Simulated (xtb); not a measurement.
# C4H14Si2 (SMILES [H][Si]([H])(C)[Si](C)(C)C) at GFN1-xTB

Aim: an optimisation with harmonic vibrations of C4H14Si2. 

The results are computed with xtb 6.7.1.

1 further run of the same task is left out (set aside as unsound or not needed).

## 1. The system as given

C4H14Si2 has 20 atoms, charge 0, and is taken as a singlet. SMILES: `[H][Si]([H])(C)[Si](C)(C)C`. The shape is that of a GFN2-xTB optimisation. This is one conformer, not always the lowest. The run starts from this shape.

Some bond lengths: Si1–C4 1.903 Å, Si1–Si8 2.332 Å, Si8–C9 1.915 Å, Si8–C10 1.915 Å, Si8–C11 1.912 Å, Si1–H2 1.473 Å, Si1–H3 1.474 Å, C4–H5 1.086 Å, C4–H6 1.087 Å, C4–H7 1.087 Å, C9–H12 1.087 Å, C9–H13 1.086 Å, C9–H14 1.086 Å, C10–H15 1.086 Å, C10–H16 1.086 Å, C10–H17 1.087 Å. Some angles: C4–Si1–Si8 111.0°, Si1–Si8–C9 112.0°, Si1–Si8–C10 111.7°, Si1–Si8–C11 110.9°, C9–Si8–C10 107.3°, C9–Si8–C11 107.3°, C10–Si8–C11 107.3°, Si1–C4–H5 111.6°, Si1–C4–H6 111.2°, Si1–C4–H7 111.3°.

## 2. An optimisation with harmonic vibrations at GFN1-xTB

Input file input.xyz:

```xyz
20
C4H14Si2
Si     1.07219000     1.27190000     0.73291000
H      1.15958000     1.35515000     2.20109000
H      2.46387000     1.36384000     0.25734000
C      0.18220000     2.84744000     0.14409000
H      0.70434000     3.74447000     0.46427000
H     -0.82947000     2.89879000     0.53823000
H      0.11250000     2.87931000    -0.93980000
Si    -0.02802000    -0.64129000    -0.02148000
C     -1.86598000    -0.67117000     0.51486000
C      0.01081000    -0.77236000    -1.93140000
C      0.79416000    -2.22034000     0.67506000
H     -2.37429000    -1.56604000     0.16576000
H     -2.40741000     0.18447000     0.12113000
H     -1.95932000    -0.64478000     1.59697000
H     -0.48593000     0.07456000    -2.39622000
H      1.03222000    -0.79353000    -2.30109000
H     -0.48292000    -1.67348000    -2.28534000
H      1.83555000    -2.28496000     0.37402000
H      0.76884000    -2.22956000     1.76067000
H      0.29707000    -3.12243000     0.32893000
```

Started as:

```sh
xtb input.xyz --gfn 1 -u 0 --ohess vtight > out.txt 2> xtb.err
```

Output:

```text
* xtb version 6.7.1
   ID    Z sym.   atoms
    1   14 Si     1, 8
    2    1 H      2, 3, 5-7, 12-20
    3    6 C      4, 9-11

           -------------------------------------------------
          |                Calculation Setup                |
           -------------------------------------------------

          program call               : xtb input.xyz --gfn 1 -u 0 --ohess vtight
          coordinate file            : input.xyz
          omp threads                :                     1

           -------------------------------------------------
          |                 G F N 1 - x T B                 |
           -------------------------------------------------

      * Hamiltonian:
        H0-scaling (s, p, d)           1.850000    2.250000    2.000000
        zeta-weighting                 0.000000
      * Dispersion:
        s8                             2.400000
        a1                             0.630000
        a2                             5.000000
        s9                             0.000000
      * Repulsion:
        kExp                           1.500000
        rExp                           1.000000
      * Coulomb:
        alpha                          2.000000
        third order                    atomic
        anisotropic                    false
      * Halogen bond correction:
        rad-scale                      1.300000
        damping                        0.440000

          ...................................................
          :                      SETUP                      :
          :.................................................:
          :  # basis functions                  64          :
          :  # atomic orbitals                  62          :
          :  # shells                           42          :
          :  # electrons                        38          :
          :  # halogen bonds                     0          :
          :  max. iterations                   250          :
          :  Hamiltonian                  GFN1-xTB          :
          :  restarted?                      false          :
          :  GBSA solvation                  false          :
          :  PC potential                    false          :
          :  electronic temp.          300.0000000     K    :
          :  accuracy                    1.0000000          :
          :  -> integral cutoff          0.2500000E+02      :
          :  -> integral neglect         0.1000000E-07      :
          :  -> SCF convergence          0.1000000E-05 Eh   :
          :  -> wf. convergence          0.2000000E-04 e    :
          :  Broyden damping             0.4000000          :
          :  net charge                          0          :
          :  unpaired electrons                  0          :
          ...................................................

 iter      E             dE          RMSdq      gap      omega  full diag
   1    -19.9541302 -0.199541E+02  0.742E+00    4.70       0.0  T
   2    -19.9674558 -0.133256E-01  0.450E+00    4.57       1.0  T
   3    -19.9677832 -0.327422E-03  0.398E-01    4.52       1.0  T
[... 6 lines of this table left out ...]
  10    -19.9689459 -0.166587E-10  0.554E-06    4.55    4033.0  T

   *** convergence criteria satisfied after 10 iterations ***

         #    Occupation            Energy/Eh            Energy/eV
      -------------------------------------------------------------
         1        2.0000           -0.6490389             -17.6612
       ...           ...                  ...                  ...
        13        2.0000           -0.5045850             -13.7305
        14        2.0000           -0.4993739             -13.5887
        15        2.0000           -0.4634293             -12.6106
[... 8 lines of this table left out ...]
        24                         -0.1363453              -3.7101
       ...                                ...                  ...
        62                          1.5021021              40.8743
      -------------------------------------------------------------
                  HL-Gap            0.1670851 Eh            4.5466 eV
             Fermi-level           -0.3166944 Eh           -8.6177 eV

 SCC (total)                   0 d,  0 h,  0 min,  0.019 sec
 SCC setup                      ...        0 min,  0.000 sec (  0.617%)
 Dispersion                     ...        0 min,  0.000 sec (  0.401%)
 classical contributions        ...        0 min,  0.000 sec (  0.176%)
 integral evaluation            ...        0 min,  0.005 sec ( 24.025%)
 iterations                     ...        0 min,  0.005 sec ( 25.641%)
 molecular gradient             ...        0 min,  0.009 sec ( 48.220%)
 printout                       ...        0 min,  0.000 sec (  0.857%)

[... 3 lines left out ...]
         :: total energy             -19.703857332386 Eh    ::
[... 38 lines left out ...]
          :   energy convergence         0.1000000E-06 Eh   :
          :   grad. convergence          0.2000000E-03 Eh/α :
[... 26 lines left out ...]
 * total energy  :   -19.7038573 Eh     change       -0.8881784E-13 Eh
[... 18 lines left out ...]
 * total energy  :   -19.7058380 Eh     change       -0.1980653E-02 Eh
[... 18 lines left out ...]
 * total energy  :   -19.7060464 Eh     change       -0.2083978E-03 Eh
[... 16 lines left out ...]
 * total energy  :   -19.7060804 Eh     change       -0.3397645E-04 Eh
[... 17 lines left out ...]
 * total energy  :   -19.7061074 Eh     change       -0.2699281E-04 Eh
[... 16 lines left out ...]
 * total energy  :   -19.7061202 Eh     change       -0.1283320E-04 Eh
[... 16 lines left out ...]
 * total energy  :   -19.7061246 Eh     change       -0.4424984E-05 Eh
[... 15 lines left out ...]
 * total energy  :   -19.7061280 Eh     change       -0.3413844E-05 Eh
[... 14 lines left out ...]
 * total energy  :   -19.7061303 Eh     change       -0.2259026E-05 Eh
[... 15 lines left out ...]
 * total energy  :   -19.7061317 Eh     change       -0.1454302E-05 Eh
[... 14 lines left out ...]
 * total energy  :   -19.7061331 Eh     change       -0.1333896E-05 Eh
[... 14 lines left out ...]
 * total energy  :   -19.7061345 Eh     change       -0.1437167E-05 Eh
[... 14 lines left out ...]
 * total energy  :   -19.7061355 Eh     change       -0.9853672E-06 Eh
[... 14 lines left out ...]
 * total energy  :   -19.7061360 Eh     change       -0.4708469E-06 Eh
[... 14 lines left out ...]
 * total energy  :   -19.7061362 Eh     change       -0.2405743E-06 Eh
[... 14 lines left out ...]
 * total energy  :   -19.7061365 Eh     change       -0.2754729E-06 Eh
[... 14 lines left out ...]
 * total energy  :   -19.7061367 Eh     change       -0.2061292E-06 Eh
[... 14 lines left out ...]
 * total energy  :   -19.7061369 Eh     change       -0.1895053E-06 Eh
[... 14 lines left out ...]
 * total energy  :   -19.7061371 Eh     change       -0.2107707E-06 Eh
[... 14 lines left out ...]
 * total energy  :   -19.7061373 Eh     change       -0.1788759E-06 Eh
[... 25 lines left out ...]
 * total energy  :   -19.7061374 Eh     change       -0.1104576E-06 Eh
[... 14 lines left out ...]
 * total energy  :   -19.7061374 Eh     change       -0.5163621E-09 Eh
[... 4 lines left out ...]
   *** GEOMETRY OPTIMIZATION CONVERGED AFTER 22 ITERATIONS ***
[... 2 lines left out ...]
 total energy gain   :        -0.0022800 Eh       -1.4307 kcal/mol
[... 15 lines left out ...]
 final structure:
[... 39 lines left out ...]
          |                Final Singlepoint                |
[... 19 lines left out ...]
          :  -> SCF convergence          0.1000000E-05 Eh   :
          :  -> wf. convergence          0.2000000E-04 e    :
[... 10 lines left out ...]
   *** convergence criteria satisfied after 3 iterations ***
[... 28 lines left out ...]
         :: total energy             -19.706137377640 Eh    ::
[... 91 lines left out ...]
 dipole moment from electron density (au)
[... 36 lines left out ...]

 * 4 distinct bonds (by element types)

   Z      Z             #   av. dist./Å        max./Å        min./Å
   1 H    6 C          12     1.0965365     1.0974679     1.0960162
   1 H   14 Si          2     1.4654352     1.4654370     1.4654335
   6 C   14 Si          4     1.9203394     1.9242010     1.9103352
  14 Si  14 Si          1     2.3527262     2.3527262     2.3527262

           -------------------------------------------------
          |               Frequency Printout                |
           -------------------------------------------------
 projected vibrational frequencies (cm⁻¹)
eigval :       -0.00    -0.00     0.00     0.00     0.00     0.00
eigval :       23.13    73.75    96.69   127.61   144.05   145.11
eigval :      151.59   156.10   183.61   186.79   204.96   382.91
[... 6 lines of this table left out ...]
eigval :     2988.09  2988.52  2989.01  2993.32  2993.79  2993.80
 reduced masses (amu)
   1: 14.67   2: 10.94   3: 17.12   4: 17.35   5: 18.12   6: 12.13   7: 10.11   8:  9.72
   9:  9.24  10:  1.10  11:  1.83  12:  1.41  13:  4.45  14: 10.32  15: 10.27  16: 12.23
  17: 15.23  18:  5.88  19: 20.81  20:  1.80  21:  2.96  22: 12.30  23:  2.68  24:  6.46
[... 4 lines of this table left out ...]
  57:  1.93  58:  1.95  59:  1.95  60:  1.95
 IR intensities (km·mol⁻¹)
   1:  0.08   2:  0.17   3:  0.19   4:  0.03   5:  0.09   6:  0.03   7:  1.06   8:  0.76
   9:  2.17  10:  0.00  11:  0.06  12:  0.08  13:  0.00  14:  0.39  15:  2.83  16:  7.91
  17:  6.93  18: 31.56  19:  1.67  20: 29.14  21:114.08  22: 28.48  23:  0.01  24:  2.18
[... 4 lines of this table left out ...]
  57: 36.53  58:  0.01  59: 22.32  60: 22.91
 Raman intensities (Ä⁴*amu⁻¹)
   1:  0.00   2:  0.00   3:  0.00   4:  0.00   5:  0.00   6:  0.00   7:  0.00   8:  0.00
   9:  0.00  10:  0.00  11:  0.00  12:  0.00  13:  0.00  14:  0.00  15:  0.00  16:  0.00
  17:  0.00  18:  0.00  19:  0.00  20:  0.00  21:  0.00  22:  0.00  23:  0.00  24:  0.00
[... 4 lines of this table left out ...]
  57:  0.00  58:  0.00  59:  0.00  60:  0.00
 output can be read by thermo (or use thermo option).
 writing <g98.out> molden fake output.
 recommended (thermochemical) frequency scaling factor: 1.0
           -------------------------------------------------
          |             Thermodynamic Functions             |
           -------------------------------------------------

c1  symmetry found (for desy threshold:  0.10E+00) used in thermo

          ...................................................
          :                      SETUP                      :
          :.................................................:
          :  # frequencies                          54      :
          :  # imaginary freq.                       0      :
          :  linear?                             false      :
          :  only rotor calc.                    false      :
          :  symmetry                               c1      :
          :  rotational number                       1      :
          :  scaling factor                  1.0000000      :
          :  rotor cutoff                   50.0000000 cm⁻¹ :
          :  imag. cutoff                  -20.0000000 cm⁻¹ :
          :.................................................:

    mode    ω/cm⁻¹     T·S(HO)/kcal·mol⁻¹    T·S(FR)/kcal·mol⁻¹   T·S(vib)
   ------------------------------------------------------------------------
       1     23.13    -1.89182 (  4.38%)    -1.28424 ( 95.62%)    -1.31086
       2     73.75    -1.20769 ( 82.56%)    -0.94120 ( 17.44%)    -1.16121
       3     96.69    -1.04947 ( 93.33%)    -0.86103 (  6.67%)    -1.03690
[... 7 lines of this table left out ...]
      11    204.96    -0.62258 ( 99.65%)    -0.63855 (  0.35%)    -0.62263
   ------------------------------------------------------------------------

   temp. (K)  partition function   enthalpy   heat capacity  entropy
                                   cal/mol     cal/K/mol   cal/K/mol   J/K/mol
 298.15  VIB  0.306E+05             6233.629     36.825     39.264
         ROT  0.433E+06              888.752      2.981     28.775
         INT  0.132E+11             7122.382     39.806     68.039
         TR   0.125E+28             1481.254      4.968     40.201
         TOT                        8603.6357    44.7740   108.2400   452.8762

       T/K    H(0)-H(T)+PV         H(T)/Eh          T*S/Eh         G(T)/Eh
   ------------------------------------------------------------------------
    298.15    0.137108E-01    0.172020E+00    0.514283E-01    0.120592E+00
   ------------------------------------------------------------------------

         :::::::::::::::::::::::::::::::::::::::::::::::::::::
         ::                  THERMODYNAMIC                  ::
         :::::::::::::::::::::::::::::::::::::::::::::::::::::
         :: total free energy         -19.585545775443 Eh   ::
         ::.................................................::
         :: total energy              -19.706137377640 Eh   ::
         :: zero point energy           0.158309158062 Eh   ::
         :: G(RRHO) w/o ZPVE           -0.037717555866 Eh   ::
         :: G(RRHO) contrib.            0.120591602196 Eh   ::
         :::::::::::::::::::::::::::::::::::::::::::::::::::::

optimized geometry written to: xtbopt.xyz

           -------------------------------------------------
          | TOTAL ENERGY              -19.706137377640 Eh   |
          | TOTAL ENTHALPY            -19.534117453357 Eh   |
          | TOTAL FREE ENERGY         -19.585545775443 Eh   |
          | GRADIENT NORM               0.000021602116 Eh/α |
          | HOMO-LUMO GAP               4.537755617872 eV   |
           -------------------------------------------------

------------------------------------------------------------------------
------------------------------------------------------------------------
 total:
 * wall-time:     0 d,  0 h,  0 min,  2.548 sec
 *  cpu-time:     0 d,  0 h,  0 min,  2.548 sec
 * ratio c/w:     1.000 speedup
 SCF:
 * wall-time:     0 d,  0 h,  0 min,  0.019 sec
 *  cpu-time:     0 d,  0 h,  0 min,  0.019 sec
 * ratio c/w:     1.000 speedup
 ANC optimizer:
 * wall-time:     0 d,  0 h,  0 min,  0.392 sec
 *  cpu-time:     0 d,  0 h,  0 min,  0.392 sec
 * ratio c/w:     1.000 speedup
 analytical hessian:
 * wall-time:     0 d,  0 h,  0 min,  2.126 sec
 *  cpu-time:     0 d,  0 h,  0 min,  2.125 sec
 * ratio c/w:     1.000 speedup
```

Standard error:

```text
normal termination of xtb
```

It also wrote xtbopt.xyz:

```text
20
 energy: -19.706137377640 gnorm: 0.000021602100 xtb: 6.7.1
Si           1.04385247853436        1.29335143434206        0.72928893566102
H            1.12920506774902        1.38977409928319        2.18905345141593
H            2.44520002706780        1.38570881713015        0.31071938613937
C            0.22472740611420        2.91999494656525        0.15270860978426
H            0.75351282839003        3.81011560021286        0.51672352370731
H           -0.81194096687114        3.02553934660118        0.49664084387819
H            0.18592185539468        3.01994991597561       -0.93933891989590
Si          -0.03109039106588       -0.66046591837245       -0.02065463432883
C           -1.87639960377889       -0.70891280114871        0.52251700538085
C           -0.00252762596960       -0.79475930154757       -1.93990412097300
C            0.80765494445385       -2.24549186291165        0.67277649474331
H           -2.38764810115230       -1.62010127714156        0.18927194403728
H           -2.46182088009493        0.12818695197011        0.12527101359722
H           -2.00225321233303       -0.67290320183493        1.61071980541810
H           -0.50913466564668        0.04129857351401       -2.43549252153691
H            1.01321426837909       -0.81594770224351       -2.35117903589680
H           -0.49484219318896       -1.70469848524008       -2.30369709506556
H            1.85963227525877       -2.33628609699001        0.37882771620580
H            0.79761193397481       -2.29052602642552        1.76784611172855
H            0.31711455473261       -3.16383701168648        0.32790148605190
```

Wall time 2.6 s (1 thread of AMD EPYC 9R45 (Zen 5), shared host).

## 3. Results

At GFN1-xTB:

| quantity | value |
| --- | --- |
| total energy at the end | -19.70614 Eh |
| dipole moment | 1.42 D |
| HOMO energy | -10.94 eV |
| LUMO energy | -6.40 eV |
| HOMO–LUMO gap | 4.54 eV |
| dispersion energy | -22.10 kJ/mol |
| lowest harmonic wavenumber | 23 cm⁻¹ |
| highest harmonic wavenumber | 2994 cm⁻¹ |
| zero-point energy | 415.6 kJ/mol |

What this shows: At the final geometry: Some bond lengths: Si1–C4 1.910 Å, Si1–Si8 2.353 Å, Si8–C9 1.924 Å, Si8–C10 1.924 Å, Si8–C11 1.923 Å, Si1–H2 1.465 Å, Si1–H3 1.465 Å, C4–H5 1.097 Å, C4–H6 1.097 Å, C4–H7 1.097 Å, C9–H12 1.097 Å, C9–H13 1.096 Å, C9–H14 1.096 Å, C10–H15 1.096 Å, C10–H16 1.096 Å, C10–H17 1.097 Å. Some angles: C4–Si1–Si8 114.5°, Si1–Si8–C9 111.7°, Si1–Si8–C10 111.7°, Si1–Si8–C11 111.7°, C9–Si8–C10 107.1°, C9–Si8–C11 107.2°, C10–Si8–C11 107.2°, Si1–C4–H5 112.6°, Si1–C4–H6 113.1°, Si1–C4–H7 113.1°. All 54 modes are real, though the softest (23 cm⁻¹) is within numerical noise.
